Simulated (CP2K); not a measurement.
**PM3 run of CH5ClSSi (SMILES CS[SiH2]Cl)**

What is the vertical electron affinity of CH5ClSSi at PM3? 

Program for the calculation: CP2K 2026.2.

2 further runs of the same task are left out: 1 that didn't finish, 1 set aside as unsound or not needed.

### 1 The system as given

CH5ClSSi has 9 atoms, charge 0, and is taken as a singlet. As SMILES, `CS[SiH2]Cl`. Geometry: relaxed at GFN2-xTB. This is one conformer, not always the lowest.

Bond lengths: C1–S2 1.824 Å, S2–Si3 2.143 Å, Si3–Cl4 2.015 Å, C1–H5 1.085 Å, C1–H6 1.084 Å, C1–H7 1.086 Å, Si3–H8 1.448 Å, Si3–H9 1.456 Å. Some angles: C1–S2–Si3 100.8°, S2–Si3–Cl4 110.6°, S2–C1–H5 109.7°, S2–C1–H6 106.7°, S2–C1–H7 109.6°, S2–Si3–H8 103.9°, S2–Si3–H9 108.7°, Cl4–Si3–H8 111.4°, Cl4–Si3–H9 107.7°, H5–C1–H6 110.1°.

### 2 Energy and forces at PM3

qs.inp

```
&GLOBAL
  PROJECT qs
  RUN_TYPE ENERGY_FORCE
  PRINT_LEVEL MEDIUM
&END GLOBAL

&FORCE_EVAL
  METHOD QS
  &DFT
    CHARGE 0
    MULTIPLICITY 1
    ! Quickstep
    &QS
      METHOD PM3
      EPS_DEFAULT 1.0E-10
      &SE
        &COULOMB
          CUTOFF [angstrom] 50
          RC_RANGE [angstrom] 0
        &END COULOMB
        &EXCHANGE
          CUTOFF [angstrom] 50
          RC_RANGE [angstrom] 0
        &END EXCHANGE
      &END SE
    &END QS
    &POISSON
      PERIODIC NONE
      POISSON_SOLVER ANALYTIC
    &END POISSON
    ! self-consistent field
    &SCF
      SCF_GUESS ATOMIC
      EPS_SCF 1.0E-06
      MAX_SCF 80
      ADDED_MOS 8
      &DIAGONALIZATION
        ALGORITHM STANDARD
      &END DIAGONALIZATION
      &MIXING
        METHOD DIRECT_P_MIXING
        ALPHA 0.4
      &END MIXING
    &END SCF
    ! extra output
    &PRINT
      &MOMENTS
        PERIODIC F
        REFERENCE COM
        MAX_MOMENT 1
      &END MOMENTS
      &MO ON
        ENERGIES T
        OCCUPATION_NUMBERS T
        NDIGITS 6
        &EACH
          QS_SCF 0
        &END EACH
        ADD_LAST NUMERIC
      &END MO
      &HIRSHFELD OFF
      &END HIRSHFELD
    &END PRINT
  &END DFT
  &SUBSYS
    ! box in angstrom
    &CELL
      ABC [angstrom] 11.6 12 11.2
      PERIODIC NONE
    &END CELL
    &COORD
      C     -0.812380     1.159790     0.605360
      S      0.361880     1.020000    -0.783080
      Si     0.782110    -1.081330    -0.744630
      Cl     1.366310    -1.652790     1.096780
      H     -0.362720     0.754450     1.506300
      H     -1.016540     2.216960     0.734400
      H     -1.728880     0.631260     0.362370
      H      1.848180    -1.240120    -1.711270
      H     -0.437960    -1.808230    -1.066230
    &END COORD
    &TOPOLOGY
      &CENTER_COORDINATES
      &END CENTER_COORDINATES
    &END TOPOLOGY
  &END SUBSYS
  ! extra output
  &PRINT
    &FORCES ON
    &END FORCES
  &END PRINT
&END FORCE_EVAL
```

The run is started by

```bash
$ OMP_NUM_THREADS=1 cp2k.psmp qs.inp > qs.out
```

The program printed:

```text
CP2K| version string:                                       CP2K version 2026.2
[...]
 GLOBAL| Method name                                                        CP2K
[...]
 GLOBAL| Run type                                                   ENERGY_FORCE
[...]
                             - Atoms:                                          9
[...]
                             - Spherical basis functions:                     21
[...]
 Number of electrons:                                                         26
[...]
     1 P_Mix/Diag. 0.40E+00    0.0     0.81539209       -23.7566354405 -2.38E+01
[...]
    18 DIIS/Diag.  0.17E-06    0.0     0.00000073       -28.3823232889 -1.17E-12
  *** SCF run converged in    18 steps ***
  Core-core repulsion energy [eV]:                           1340.94468472287690
  Core Hamiltonian energy [eV]:                             -1149.00549939352436
  Two-electron integral energy [eV]:                        -1928.52295817169147
  Electronic energy [eV]:                                   -2113.26697847937021
  Total energy [eV]:                                         -772.32229375649308
  Atomic reference energy [eV]:                               770.57743304847133
  Heat of formation [kcal/mol]:                               -40.23744700534079
[...]
 SE_DIPOLE| Moment [Debye]          1.36462096       0.74327708       0.46083614
 SE_DIPOLE| Derivative [a.u.]       0.00000000       0.00000000       0.00000000
 ENERGY| Total FORCE_EVAL ( QS ) energy [hartree]            -28.382323288950339
 FORCES| Atomic forces [hartree/bohr]
 FORCES|   Atom     x               y               z               |f|
 FORCES|      1  1.11837915E-02 -2.26993290E-03 -1.58978798E-02   1.95696798E-02
 FORCES|      2 -4.29582791E-03  1.66888133E-02  2.85177616E-03   1.74672051E-02
 FORCES|      3 -2.86536916E-03  2.30876509E-03 -4.85499647E-03   6.09193954E-03
 FORCES|      4  5.58339740E-03 -6.56410163E-03  1.38622627E-02   1.63225024E-02
 FORCES|      5 -1.43055308E-03 -1.66516943E-03  7.53022138E-03   7.84369207E-03
 FORCES|      6 -3.07237772E-03  6.25220711E-03  3.13039624E-03   7.63734111E-03
 FORCES|      7 -6.62937069E-03 -1.62594052E-03  3.33933557E-03   7.59890784E-03
 FORCES|      8  6.82706979E-03 -5.26019850E-03 -7.09442888E-03   1.11628621E-02
 FORCES|      9 -5.30076017E-03 -7.86444255E-03 -2.86668692E-03   9.90784582E-03
 FORCES| Sum    -7.63278329E-17  2.77555756E-17  9.57567359E-16
 FORCES| Total atomic force                                       9.61005492E-16
[...]
```

Run time: 0.46 s. Hardware: 1 thread of Arm Neoverse N1, shared host; peak memory 0.14 GiB.

### 3 The doublet anion

calc.inp

```
&GLOBAL
  PROJECT calc
  RUN_TYPE ENERGY_FORCE
  PRINT_LEVEL MEDIUM
&END GLOBAL
&FORCE_EVAL
  METHOD QS
  &DFT
    CHARGE -1
    MULTIPLICITY 2
    UKS T
    &QS
      METHOD PM3
      EPS_DEFAULT 1.0E-10
      &SE
        &COULOMB
          CUTOFF [angstrom] 50
          RC_RANGE [angstrom] 0
        &END COULOMB
        &EXCHANGE
          CUTOFF [angstrom] 50
          RC_RANGE [angstrom] 0
        &END EXCHANGE
      &END SE
    &END QS
    &POISSON
      PERIODIC NONE
      POISSON_SOLVER ANALYTIC
    &END POISSON
    &SCF
      SCF_GUESS ATOMIC
      EPS_SCF 1.0E-06
      MAX_SCF 80
      &DIAGONALIZATION
        ALGORITHM STANDARD
      &END DIAGONALIZATION
      &MIXING
        METHOD DIRECT_P_MIXING
        ALPHA 0.4
      &END MIXING
    &END SCF
    &PRINT
      &MOMENTS
        PERIODIC F
        REFERENCE COM
        MAX_MOMENT 1
      &END MOMENTS
      &MO ON
        ENERGIES T
        OCCUPATION_NUMBERS T
        NDIGITS 6
        &EACH
          QS_SCF 0
        &END EACH
        ADD_LAST NUMERIC
      &END MO
      &HIRSHFELD OFF
      &END HIRSHFELD
    &END PRINT
  &END DFT
  &SUBSYS
    &CELL
      ABC [angstrom] 11.6 12 11.2
      PERIODIC NONE
    &END CELL
    &COORD
      C     -0.812380     1.159790     0.605360
      S      0.361880     1.020000    -0.783080
      Si     0.782110    -1.081330    -0.744630
      Cl     1.366310    -1.652790     1.096780
      H     -0.362720     0.754450     1.506300
      H     -1.016540     2.216960     0.734400
      H     -1.728880     0.631260     0.362370
      H      1.848180    -1.240120    -1.711270
      H     -0.437960    -1.808230    -1.066230
    &END COORD
    &TOPOLOGY
      &CENTER_COORDINATES
      &END CENTER_COORDINATES
    &END TOPOLOGY
  &END SUBSYS
  &PRINT
    &FORCES ON
    &END FORCES
  &END PRINT
&END FORCE_EVAL
```

The run is started by

```bash
$ OMP_NUM_THREADS=1 cp2k.psmp calc.inp > calc.out
```

The program printed:

```text
CP2K| version string:                                       CP2K version 2026.2
[...]
 GLOBAL| Method name                                                        CP2K
[...]
 GLOBAL| Run type                                                   ENERGY_FORCE
[...]
                             - Atoms:                                          9
[...]
                             - Spherical basis functions:                     21
[...]
 Number of electrons:                                                         14
[...]
     1 P_Mix/Diag. 0.40E+00    0.0     0.45369248       -24.0454368076 -2.40E+01
[...]
    24 DIIS/Diag.  0.20E-06    0.0     0.00000076       -28.4487767695 -5.95E-12
  *** SCF run converged in    24 steps ***
  Core-core repulsion energy [eV]:                           1340.94468472287690
  Core Hamiltonian energy [eV]:                             -1175.41299564127985
  Two-electron integral energy [eV]:                        -1879.32454800993719
  Electronic energy [eV]:                                   -2115.07526964624822
  Total energy [eV]:                                         -774.13058492337154
  Atomic reference energy [eV]:                               770.57743304847133
  Heat of formation [kcal/mol]:                               -81.93763525704213
[...]
 SE_DIPOLE| Moment [Debye]          0.83256288       1.97647049      -1.83117269
 SE_DIPOLE| Derivative [a.u.]       0.00000000       0.00000000       0.00000000
 ENERGY| Total FORCE_EVAL ( QS ) energy [hartree]            -28.448776769464764
 FORCES| Atomic forces [hartree/bohr]
 FORCES|   Atom     x               y               z               |f|
 FORCES|      1  1.24918999E-02  7.51274328E-04 -1.80903207E-02   2.19970834E-02
 FORCES|      2 -1.31561562E-03 -4.08152887E-03  4.91466707E-03   6.52255124E-03
 FORCES|      3 -1.42410219E-02  4.52138510E-02 -1.22223792E-02   4.89539129E-02
 FORCES|      4  9.80388557E-03 -1.46005860E-02  2.32167574E-02   2.91257808E-02
 FORCES|      5 -1.33785473E-03 -2.28242004E-03  5.68439566E-03   6.26990036E-03
 FORCES|      6 -4.42199060E-03  5.23321152E-03  4.71004411E-03   8.31414573E-03
 FORCES|      7 -5.38481361E-03 -1.92398739E-03  3.41270455E-03   6.65916642E-03
 FORCES|      8  9.56074319E-03 -1.26693803E-02 -8.35799597E-03   1.79381466E-02
 FORCES|      9 -5.15523213E-03 -1.56404343E-02 -3.26787296E-03   1.67892405E-02
 FORCES| Sum    -4.44089210E-16 -2.08166817E-16  1.41900380E-15
 FORCES| Total atomic force                                       1.50137285E-15
[...]
```

It took 0.5 s on 1 thread of Arm Neoverse N1, shared host; peak memory 0.14 GiB.

### 4 Results

At PM3:

| quantity | value |
| --- | --- |
| singlet CH5ClSSi: total energy | -28.38232 Eh |
| singlet CH5ClSSi: dipole moment | 1.62 D |
| singlet CH5ClSSi: HOMO energy | -9.18 eV |
| singlet CH5ClSSi: LUMO energy | -1.62 eV |
| singlet CH5ClSSi: HOMO–LUMO gap | 7.56 eV |
| singlet CH5ClSSi: heat of formation at this unrelaxed shape | -40.2 kcal/mol |
| singlet CH5ClSSi: largest force on an atom | 1.006 eV/Å |
| doublet anion: total energy | -28.44878 Eh |
| doublet anion: HOMO energy (highest over α and β) | -1.98 eV |
| doublet anion: heat of formation at this unrelaxed shape | -81.9 kcal/mol |
| doublet anion: largest force on an atom | 2.517 eV/Å |
| vertical electron affinity (to the doublet anion) | 1.808 eV |

**Reading.** At fixed nuclei the extra electron is bound by 1.81 eV (42 kcal/mol). The largest force (singlet CH5ClSSi) is 1.01 eV/Å: the shape isn't a stationary point for this species at this level. A minimal valence basis can't be trusted even for the sign of an electron affinity.
